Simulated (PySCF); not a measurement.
# C₂H₅BrSi₂: a tour of settings

Aim: see how C₂H₅BrSi₂ (`[SiH3]C#C[SiH2]Br`) answers to the choice of functional, basis, grid and SCF options.

Programs: PySCF 2.14.0, with density-fitted response routines of our own. Each step states its level of theory. These are calculated values for one molecule in the gas phase, unless marked as measured. Atoms are numbered from 0 throughout.

## 1. Starting geometry

10 atoms, charge 0, multiplicity 1; geometry from: GFN2-xTB.

Bonds of the start (Å): Si0–C1 1.85, C1–C2 1.21, C2–Si3 1.84, Si3–Br4 2.23, Si0–H5 1.46, Si0–H6 1.46, Si0–H7 1.47, Si3–H8 1.46, Si3–H9 1.46.

## 2. NMR shieldings: PBE0/pcSseg-1

What the job is given:

```
{"job": {"kind": "nmr", "xc": "PBE0", "basis": "pcSseg-1"}, "charge": 0, "multiplicity": 1}
Si     2.469016     0.242556     0.265917
C      0.647443     0.039865    -0.010669
C     -0.540548    -0.096614    -0.201194
Si    -2.355440    -0.288054    -0.442475
Br    -3.313667     0.256168     1.499819
H      2.713789     1.640597     0.622564
H      2.860637    -0.671271     1.339763
H      3.127218    -0.106846    -0.995741
H     -2.725315    -1.674980    -0.685694
H     -2.874250     0.663233    -1.414817
```

With the program's defaults for keys left out, this is: GIAO PBE0/pcSseg-1 NMR shielding, non-relativistic, gas phase.

The run is started by

```bash
> OMP_NUM_THREADS=1 python probes_run.py task.json out
```

This one command runs all jobs of the session in turn.

Output:

```text
coarse grid: 42880 points
cycle   1  E = -3231.3564646139  dE = -9.308e-01  |g| = 7.571e-01  |ddm| = 3.139e+00
cycle   2  E = -3231.3547764097  dE =  1.688e-03  |g| = 4.786e-01  |ddm| = 9.104e-01
cycle   3  E = -3231.3934211641  dE = -3.864e-02  |g| = 1.576e-01  |ddm| = 6.012e-01
cycle   4  E = -3231.3989258798  dE = -5.505e-03  |g| = 8.127e-02  |ddm| = 1.953e-01
cycle   5  E = -3231.4004375391  dE = -1.512e-03  |g| = 2.181e-02  |ddm| = 6.456e-02
cycle   6  E = -3231.4005555583  dE = -1.180e-04  |g| = 1.824e-03  |ddm| = 1.801e-02
cycle   7  E = -3231.4005562431  dE = -6.848e-07  |g| = 6.220e-04  |ddm| = 3.295e-03
final grid: 86208 points
cycle   8  E = -3231.4005609181  dE = -7.491e-09  |g| = 6.057e-04  |ddm| = 1.626e-03
cycle   9  E = -3231.4005608556  dE =  6.250e-08  |g| = 7.579e-04  |ddm| = 1.548e-03
cycle  10  E = -3231.4005610137  dE = -1.581e-07  |g| = 2.756e-04  |ddm| = 8.868e-04
cycle  11  E = -3231.4005610325  dE = -1.874e-08  |g| = 2.602e-05  |ddm| = 1.849e-04
cycle  12  E = -3231.4005610326  dE = -1.255e-10  |g| = 2.272e-06  |ddm| = 2.745e-05
converged SCF energy = -3231.4005610326

GIAO shielding tensors (ppm)
atom      isotropic    diamagn.    paramagn.     s11        s22        s33       span
  0 Si     447.252     881.395    -434.143    441.143    443.836    456.776     15.633
  1 C       69.134     263.264    -194.130    -24.313    -19.845    251.562    275.875
  2 C       71.795     264.100    -192.306    -32.168    -18.706    266.258    298.427
  3 Si     396.753     878.801    -482.048    376.958    379.856    433.445     56.487
  4 Br    2719.265    3124.856    -405.591   2508.064   2763.114   2886.618    378.554
  5 H       27.439      28.722      -1.283     23.907     26.068     32.341      8.434
  6 H       27.438      28.726      -1.288     23.905     26.070     32.339      8.434
  7 H       27.452      28.581      -1.129     23.938     25.895     32.522      8.583
  8 H       26.307      27.423      -1.116     21.767     24.696     32.459     10.692
  9 H       26.307      27.424      -1.116     21.768     24.697     32.457     10.689
```

Wall time 14 s (1 thread of Arm Neoverse V1, shared host); peak memory 0.68 GiB.

Shifts follow as δ = σ(reference) − σ, with reference shieldings (ppm) from runs at the same level and on the same kind of geometry: 1H TMS 31.72, 13C TMS 186.9, 29Si TMS 349.2, 79Br HBr 2622. The references are single molecules in the gas phase. Atoms listed in one row are averaged.

```
     atoms                            environment  σ (ppm)  δ (ppm)  δ scaled to CDCl3
        C1                          alkyne carbon     69.1    117.8              113.0
        C2                          alkyne carbon     71.8    115.1              110.5
    H8, H9  hydrogen on a silicon bonded to C, Br    26.31     5.41                  –
H5, H6, H7      hydrogen on a silicon bonded to C    27.44     4.27                  –
       Si3           silicon bonded to C, Br, 2 H    396.8    -47.6                  –
       Si0               silicon bonded to C, 3 H    447.3    -98.1                  –
       Br4                   bromine bonded to Si     2719      -97                  –
```

The scaled column applies a straight-line fit of computed shieldings to shifts measured in CDCl3, with any fitted terms for Cl, Br or S neighbours (root-mean-square error 0.16 ppm for H, 1.9 ppm for C).

The run also stored atomic charges by several schemes (e):

```
atoms  Mulliken    IAO  Hirshfeld  ESP fit
  Si0      0.53   0.64       0.35     0.44
   C1     -0.27  -0.28      -0.13    -0.27
   C2     -0.29  -0.33      -0.15    -0.02
  Si3      0.75   0.76       0.36     0.14
  Br4     -0.36  -0.26      -0.12    -0.15
```

Mayer bond orders: Si0–C1 0.95, C1–C2 2.48, C2–Si3 0.97, Si3–Br4 0.93.

## 3. TDDFT and polarisability: PBE0/def2-SVPD

Settings changed since step 2:

```diff
@@ -1,2 +1,2 @@
-{"job": {"kind": "nmr", "xc": "PBE0", "basis": "pcSseg-1"}, "charge": 0, "multiplicity": 1}
+{"job": {"kind": "uv", "xc": "PBE0", "basis": "def2-SVPD", "nstates": 6, "ntriplets": 2}, "charge": 0, "multiplicity": 1}
 Si     2.469016     0.242556     0.265917
```

With the program's defaults for keys left out, this is: TDDFT PBE0/def2-SVPD, vertical, gas phase, core orbitals frozen in the response.

Output:

```text
coarse grid: 42880 points
cycle   1  E = -3231.1245084310  dE = -8.114e-01  |g| = 3.557e-01  |ddm| = 5.483e+00
cycle   2  E = -3231.1177178810  dE =  6.791e-03  |g| = 3.664e-01  |ddm| = 1.618e+00
cycle   3  E = -3231.1587925680  dE = -4.107e-02  |g| = 6.912e-02  |ddm| = 6.130e-01
cycle   4  E = -3231.1593278829  dE = -5.353e-04  |g| = 5.298e-02  |ddm| = 1.484e-01
cycle   5  E = -3231.1600486573  dE = -7.208e-04  |g| = 7.635e-03  |ddm| = 7.210e-02
cycle   6  E = -3231.1600628765  dE = -1.422e-05  |g| = 1.171e-03  |ddm| = 2.471e-02
cycle   7  E = -3231.1600633255  dE = -4.490e-07  |g| = 3.578e-04  |ddm| = 2.808e-03
final grid: 86208 points
cycle   8  E = -3231.1600580717  dE = -3.205e-09  |g| = 4.145e-04  |ddm| = 5.093e-03
cycle   9  E = -3231.1600580560  dE =  1.572e-08  |g| = 4.859e-04  |ddm| = 1.357e-03
cycle  10  E = -3231.1600581146  dE = -5.860e-08  |g| = 1.026e-05  |ddm| = 7.569e-04
cycle  11  E = -3231.1600581146  dE = -2.092e-11  |g| = 7.647e-06  |ddm| = 2.395e-05
converged SCF energy = -3231.1600581146

Static polarisability (au): isotropic 100.425, principal 75.805 88.426 137.045

Singlet excitations
state   eV       nm        f      main configurations
  1   5.4381    228.0   0.00014   H-2->L 0.50, H-1->L 0.37
  2   5.6684    218.7   0.03978   H->L 0.66, H-2->L+1 0.20, H-1->L+1 0.09
  3   5.7852    214.3   0.00106   H->L+1 0.66, H-3->L+1 0.21, H-1->L 0.09
  4   5.9231    209.3   0.00684   H-1->L 0.52, H-2->L 0.44
  5   6.0868    203.7   0.01682   H-3->L 0.71, H->L 0.16
  6   6.6296    187.0   0.01706   H-1->L+1 0.78, H-2->L+1 0.20

Triplet excitations (Tamm-Dancoff, eV): 4.4981 4.9195
```

It took 17 s on 1 thread of Arm Neoverse V1, shared host; peak memory 0.66 GiB.

The orbitals next to the gap, with their largest atomic shares:

```
orbital     eV                         atoms
 HOMO−3  -8.72    Br4 44 %, C2 19 %, C1 17 %
 HOMO−2  -8.54    C2 30 %, C1 29 %, Br4 25 %
 HOMO−1  -8.33    Br4 57 %, Si3 11 %, C1 9 %
   HOMO  -8.26    Br4 48 %, C2 22 %, C1 21 %
   LUMO  -1.27    C2 22 %, Si3 22 %, C1 21 %
 LUMO+1  -0.79    C1 28 %, C2 27 %, Si3 14 %
 LUMO+2   0.20  Si3 22 %, Si0 21 %, Br4 11 %
```

With each of the 6 states as a Gaussian band of 0.4 eV half-width at 1/e, the curve within the window shown has maxima at 215 nm (ε 2,200) L/(mol cm). Beyond the last state computed it falls off for lack of states. The curve at chosen wavelengths:

| nm | ε (L/mol/cm) |
| --- | --- |
| 179 | 402 |
| 182 | 584 |
| 185 | 738 |
| 188 | 844 |
| 191 | 918 |
| 194 | 1000 |
| 197 | 1124 |
| 201 | 1375 |
| 204 | 1607 |
| 207 | 1838 |
| 210 | 2030 |
| 213 | 2145 |
| 216 | 2157 |
| 219 | 2060 |
| 222 | 1864 |
| 225 | 1599 |
| 228 | 1302 |
| 231 | 1008 |
| 234 | 744 |
| 238 | 463 |
| 241 | 309 |
| 244 | 198 |
| 247 | 123 |
| 250 | 74 |
| 253 | 43 |
| 256 | 24 |

Further results of this job:

```
           property  computed
  dipole moment (D)      1.91
polarisability (Å³)     14.88
 HOMO–LUMO gap (eV)      6.99
      −ε(HOMO) (eV)      8.26
```

## 4. J couplings: CAM-B3LYP/def2-SVP

Settings changed since step 3:

```diff
@@ -1,2 +1,2 @@
-{"job": {"kind": "uv", "xc": "PBE0", "basis": "def2-SVPD", "nstates": 6, "ntriplets": 2}, "charge": 0, "multiplicity": 1}
+{"job": {"kind": "j", "xc": "CAM-B3LYP", "basis": "def2-SVP", "scf": {"max_cycle": 82}}, "charge": 0, "multiplicity": 1}
 Si     2.469016     0.242556     0.265917
```

Method: CAM-B3LYP/def2-SVP indirect spin-spin coupling, non-relativistic, gas phase.

Output:

```text
final grid: 86208 points
cycle   1  E = -3231.8335748959  dE = -8.090e-01  |g| = 3.689e-01  |ddm| = 3.255e+00
cycle   2  E = -3231.8537432931  dE = -2.017e-02  |g| = 2.728e-01  |ddm| = 8.647e-01
cycle   3  E = -3231.8762283310  dE = -2.249e-02  |g| = 5.540e-02  |ddm| = 3.865e-01
cycle   4  E = -3231.8766376451  dE = -4.093e-04  |g| = 3.683e-02  |ddm| = 6.858e-02
cycle   5  E = -3231.8769681711  dE = -3.305e-04  |g| = 9.069e-03  |ddm| = 3.455e-02
cycle   6  E = -3231.8769866106  dE = -1.844e-05  |g| = 6.743e-04  |ddm| = 8.910e-03
cycle   7  E = -3231.8769867430  dE = -1.324e-07  |g| = 2.267e-04  |ddm| = 1.305e-03
cycle   8  E = -3231.8769867609  dE = -1.786e-08  |g| = 3.726e-05  |ddm| = 3.941e-04
cycle   9  E = -3231.8769867619  dE = -9.750e-10  |g| = 1.466e-05  |ddm| = 1.055e-04
converged SCF energy = -3231.8769867619

Indirect spin-spin couplings (Hz)
  i      j    bonds     total        FC       PSO       DSO        SD
  0 Si   1 C    1   -101.591  -102.074     1.338    -0.087    -0.767
  0 Si   2 C    2     -9.324    -8.713    -0.312     0.063    -0.361
  0 Si   3 Si   3      2.857     2.747     0.067    -0.015     0.059
  0 Si   5 H    1   -189.019  -189.445     0.708    -0.138    -0.143
  0 Si   6 H    1   -188.966  -189.392     0.707    -0.138    -0.143
  0 Si   7 H    1   -184.934  -185.360     0.692    -0.138    -0.128
  0 Si   8 H    4      0.696     0.684    -0.073     0.099    -0.014
  0 Si   9 H    4      0.698     0.686    -0.073     0.099    -0.014
  1 C    2 C    1    303.793   300.182     3.485     0.126         -
  1 C    3 Si   2    -13.344   -11.755    -1.031     0.044    -0.602
  1 C    5 H    2      2.021     2.183    -0.038    -0.124         -
  1 C    6 H    2      1.996     2.157    -0.038    -0.124         -
  1 C    7 H    2      1.344     1.490    -0.035    -0.111         -
  1 C    8 H    3      5.777     5.657     0.368    -0.248         -
  1 C    9 H    3      5.768     5.648     0.367    -0.247         -
  2 C    3 Si   1   -122.778  -123.810     1.798    -0.140    -0.626
  2 C    5 H    3      5.953     5.878     0.314    -0.239         -
  2 C    6 H    3      5.945     5.870     0.314    -0.239         -
  2 C    7 H    3      5.996     5.923     0.307    -0.234         -
  2 C    8 H    2     11.685    11.856    -0.076    -0.095         -
  2 C    9 H    2     11.669    11.840    -0.076    -0.095         -
  3 Si   5 H    4      0.955     0.967    -0.072     0.073    -0.013
  3 Si   6 H    4      0.959     0.971    -0.072     0.073    -0.013
  3 Si   7 H    4      1.005     1.028    -0.073     0.064    -0.015
  3 Si   8 H    1   -222.476  -222.686     0.940    -0.414    -0.316
  3 Si   9 H    1   -222.451  -222.661     0.939    -0.414    -0.316
  5 H    6 H    2      3.187     4.907     0.678    -2.398         -
  5 H    7 H    2      2.505     4.182     0.670    -2.347         -
  5 H    8 H    5      0.571     1.014     0.282    -0.725         -
  5 H    9 H    5      0.354     0.523     0.146    -0.315         -
  6 H    7 H    2      2.497     4.174     0.671    -2.348         -
  6 H    8 H    5      0.357     0.526     0.146    -0.314         -
  6 H    9 H    5      0.575     1.018     0.282    -0.725         -
  8 H    9 H    2     12.552    14.042     0.622    -2.113         -
```

Wall time 23 s (1 thread of Arm Neoverse V1, shared host); peak memory 0.74 GiB.

The cap on cycles was not reached: the SCF converged in 9 cycles.

This basis has no tight s functions, so the Fermi-contact terms are rough.

A choice of the couplings up to four bonds, sorted by the number of bonds, with means over like pairs; isotopes 13C, 1H, 29Si:

```
   pair  bonds  J (Hz)  Fermi contact (Hz)
  C1–C2      1   303.8               300.2
 Si3–H8      1  -222.5              -222.7
 Si0–H5      1  -187.6              -188.1
 C2–Si3      1  -122.8              -123.8
 Si0–C1      1  -101.6              -102.1
 C1–Si3      2   -13.3               -11.8
  H8–H9      2    12.6                14.0
  C2–H8      2    11.7                11.8
 Si0–C2      2    -9.3                -8.7
  H5–H6      2     2.7                 4.4
  C1–H5      2     1.8                 1.9
  C2–H5      3     6.0                 5.9
  C1–H8      3     5.8                 5.7
Si0–Si3      3     2.9                 2.7
```

The spin-dipole term was solved for some atoms only; pairs without it lack that part.

The response was solved for the nuclei of C, H, Si alone, so couplings that need other nuclei can be missing.

Quadrupole couplings from the field gradients of the same density:

```
atom  isotope  eQq/h (MHz)     η
 Br4     79Br        330.9  0.03
```

Joined with the shifts from before (PBE0/pcSseg-1, scaled to CDCl3 for protons on carbon, raw for the others), the couplings predict the line list below for 600 MHz. Couplings to quadrupolar nuclei are left out.

1H NMR δ 5.41 (s, 2H), 4.27 (s, 3H).

(Continued in part 2 of 2.)
